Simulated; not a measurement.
**InH3Cl− (SMILES [H][In-]([H])([H])[Cl]) at 6 levels**

Aim: a comparison of 6 runs (UHF/STO-3G, B3LYP/STO-3G, SVWN5/STO-3G, UB3LYP/STO-3G, UPBE/STO-3G, CCSD/STO-3G) of InH3Cl−. 

The calculation is run with an electronic-structure code.

6 further runs of the same task are left out: 6 that didn't finish.

**1. The molecule**

InH3Cl−: 5 atoms, total charge -1, spin state singlet. SMILES: `[H][In-]([H])([H])[Cl]`. The Cl2–In1 distance was set to 2.924 Å, away from the relaxed value.

Bond lengths: In1–Cl2 2.924 Å, In1–H3 1.697 Å, In1–H4 1.696 Å, In1–H5 1.697 Å. Angles: Cl2–In1–H3 106.6°, Cl2–In1–H4 106.7°, Cl2–In1–H5 106.7°, H3–In1–H4 111.9°, H3–In1–H5 112.2°, H4–In1–H5 112.2°.

**2. The energy at UHF/STO-3G (run 1)**

Contents of run.yaml:

```yaml
crystal:
  periodic: [false, false, false]
  atoms:
    - {symbol: In, position_ang: [-0.005888, 0.005863, -0.760583]}
    - {symbol: Cl, position_ang: [0.012800, -0.020350, 2.163640]}
    - {symbol: H, position_ang: [1.617052, 0.018623, -1.255813]}
    - {symbol: H, position_ang: [-0.821828, 1.416233, -1.230823]}
    - {symbol: H, position_ang: [-0.817088, -1.399397, -1.255943]}
basis:
  gaussian:
    orbitals: STO-3G
total_charge: -1
magnetization:
  spin_polarized: true
hamiltonian:
  xc: hf
accuracy: high
```

Started as:

```sh
$ dft run run.yaml --threads 1 --pin off --max-ram 2610MiB --events-out events.jsonl --progress --plain --runs-dir runs
```

The log of the run:

```text
Warning: RAYON_NUM_THREADS=1 ignored (pool sized by the plan → 1); use --threads N
Functional definition: HF
  name "HF"
  exchange = exact_x
  correlation = 0
706 factors; integrals over basis functions are off by at most 5.2e-9 eV
mean field evaluation 1: about -167054.4339 eV, gradient 6.3e0 eV
mean field evaluation 2: about -167054.4323 eV, gradient 6.3e0 eV
mean field evaluation 4: about -167055.0595 eV, gradient 1.9e-1 eV
mean field evaluation 8: about -167055.0585 eV, gradient 2.0e-4 eV
mean field -167055.05845992 eV, -6139.1601644166 hartree, gradient 6.2e-9 eV, S^2 0.000000; 0 other end points of the search recorded, 0 dependent functions left out
reference -167055.05845992 eV, -6139.1601644166 hartree; 35, 35 occupied and 4, 4 virtual orbitals, 706 factors
Total energy: -167055.05845992 eV, -6139.1601644166 hartree
```

It took 0.76 s on 1 thread of Arm Neoverse V1, shared host; peak memory 0.12 GiB.

**3. A single-point energy at B3LYP/STO-3G (run 2)**

Contents of in.yaml:

```yaml
crystal:
  periodic: [false, false, false]
  atoms:
    - symbol: In
      position_ang: [-0.005888, 0.005863, -0.760583]
    - symbol: Cl
      position_ang: [0.012800, -0.020350, 2.163640]
    - symbol: H
      position_ang: [1.617052, 0.018623, -1.255813]
    - symbol: H
      position_ang: [-0.821828, 1.416233, -1.230823]
    - symbol: H
      position_ang: [-0.817088, -1.399397, -1.255943]
basis:
  gaussian: {orbitals: STO-3G}
total_charge: -1
hamiltonian: {xc: {name: B3LYP}}
accuracy: high
```

Started as:

```sh
$ dft run in.yaml --threads 1 --pin off --max-ram 2610MiB --events-out events.jsonl --progress --plain --runs-dir runs
```

The log of the run:

```text
Warning: RAYON_NUM_THREADS=1 ignored (pool sized by the plan → 1); use --threads N
Functional definition: B3LYP
  name "B3LYP"
  parameter a0 = 0.2
  parameter ax = 0.72
  parameter ac = 0.81
  exchange = (1 - a0 - ax)*slater_x + ax*b88_x + a0*exact_x
  correlation = (1 - ac)*vwn_rpa_c + ac*lyp_c
706 factors; integrals over basis functions are off by at most 5.2e-9 eV
mean field evaluation 1: about -167126.8320 eV, gradient 1.4e1 eV
mean field evaluation 2: about -167127.3922 eV, gradient 8.5e0 eV
mean field evaluation 4: about -167127.7686 eV, gradient 9.7e-2 eV
mean field evaluation 8: about -167127.7047 eV, gradient 2.0e-3 eV
mean field -167127.70467288 eV, -6141.8298635013 hartree, gradient 2.2e-8 eV, S^2 0.000000; 0 other end points of the search recorded, 0 dependent functions left out
reference -167127.70470318 eV, -6141.8298646150 hartree; 35, 35 occupied and 4, 4 virtual orbitals, 706 factors
Total energy: -167127.70470318 eV, -6141.8298646150 hartree
```

Run time: 2.3 s. Hardware: 1 thread of Arm Neoverse V1, shared host; peak memory 0.13 GiB.

Run 3 isn't shown in full; the table further down has it.

**4. The energy at UB3LYP/STO-3G (run 4)**

Contents of molecule.yaml:

```yaml
crystal:
  periodic: [false, false, false]
  atoms:
    - {symbol: In, position_ang: [-0.005888, 0.005863, -0.760583]}
    - {symbol: Cl, position_ang: [0.012800, -0.020350, 2.163640]}
    - {symbol: H, position_ang: [1.617052, 0.018623, -1.255813]}
    - {symbol: H, position_ang: [-0.821828, 1.416233, -1.230823]}
    - {symbol: H, position_ang: [-0.817088, -1.399397, -1.255943]}
basis:
  gaussian:
    orbitals: STO-3G
accuracy: high
total_charge: -1
magnetization:
  spin_polarized: true
  initial_magnetization: 0
hamiltonian:
  xc: {name: B3LYP}
```

Started as:

```sh
$ dft run molecule.yaml --threads 1 --pin off --max-ram 2610MiB --events-out events.jsonl --progress --plain --runs-dir runs
```

The log of the run (excerpt; [...] marks lines left out):

```text
Warning: RAYON_NUM_THREADS=1 ignored (pool sized by the plan → 1); use --threads N
[... 7 set-up lines as earlier in the session ...]
706 factors; integrals over basis functions are off by at most 5.2e-9 eV
mean field evaluation 1: about -167126.8320 eV, gradient 1.0e1 eV
mean field evaluation 2: about -167127.3921 eV, gradient 6.0e0 eV
mean field evaluation 4: about -167127.7686 eV, gradient 6.8e-2 eV
mean field evaluation 8: about -167127.7047 eV, gradient 1.4e-3 eV
mean field evaluation 16: about -167127.7047 eV, gradient 8.8e-9 eV
mean field -167127.70467288 eV, -6141.8298635013 hartree, gradient 8.8e-9 eV, S^2 0.000000; 0 other end points of the search recorded, 0 dependent functions left out
reference -167127.70470318 eV, -6141.8298646150 hartree; 35, 35 occupied and 4, 4 virtual orbitals, 706 factors
Total energy: -167127.70470318 eV, -6141.8298646150 hartree
```

Wall time 4.2 s (1 thread of Arm Neoverse V1, shared host); peak memory 0.2 GiB.

Run 5 isn't shown in full; the table further down has it.

**5. A single-point energy at CCSD/STO-3G (run 6)**

Contents of job.yaml:

```yaml
crystal:
  periodic: [false, false, false]
  atoms:
    - symbol: In
      position_ang: [-0.005888, 0.005863, -0.760583]
    - symbol: Cl
      position_ang: [0.012800, -0.020350, 2.163640]
    - symbol: H
      position_ang: [1.617052, 0.018623, -1.255813]
    - symbol: H
      position_ang: [-0.821828, 1.416233, -1.230823]
    - symbol: H
      position_ang: [-0.817088, -1.399397, -1.255943]
basis:
  gaussian:
    orbitals: STO-3G
total_charge: -1
correlation:
  method: ccsd
  frozen_orbitals: {Cl: 5, H: 0, In: 18}
accuracy: high
scf:
  omitted_lower_state_checks: [cluster_reference, increment]
```

Started as:

```sh
$ dft run job.yaml --threads 1 --pin off --max-ram 2610MiB --events-out events.jsonl --progress --plain --runs-dir runs
```

The log of the run:

```text
Warning: RAYON_NUM_THREADS=1 ignored (pool sized by the plan → 1); use --threads N
[... 11 lines left out ...]
23 core orbitals not correlated: weight in the atoms' cores, before any rotation towards them, 1.000 or more for the frozen orbitals, at most 0.000 for the correlated occupied ones
[... 20 lines left out ...]
Total energy: -167056.45478312 eV, -6139.2114783476 hartree
Checks for a lower state left out: cluster_reference, increment
```

It took 0.76 s on 1 thread of Arm Neoverse V1, shared host; peak memory 0.097 GiB.

**6. All runs side by side**

```tsv
run	level	frozen core orbitals	energy (Eh)	wall time
1	UHF/STO-3G	–	-6139.160164	0.76 s
2	B3LYP/STO-3G	–	-6141.829865	2.3 s
3	SVWN5/STO-3G	–	-6134.637482	1.5 s
4	UB3LYP/STO-3G	–	-6141.829865	4.2 s
5	UPBE/STO-3G	–	-6141.013882	3.6 s
6	CCSD/STO-3G	23	-6139.211478	0.76 s
```

**7. Outcome**

```
                                           quantity           value
                                run 6: total energy  -6139.21148 Eh
run 6: correlation energy (23 core orbitals frozen)       -51.3 mEh
                               run 6: T1 diagnostic           0.006
```

**Reading.** Totals of different functionals can't be ranked against each other. In runs 1, 2, 3, 4, 5, 6 the basis is minimal, so the values are rough. In runs 1, 2, 3, 4, 5, 6 relativity is left out where basis or elements ask for it. All runs together took 13 s, the longest 4.2 s.
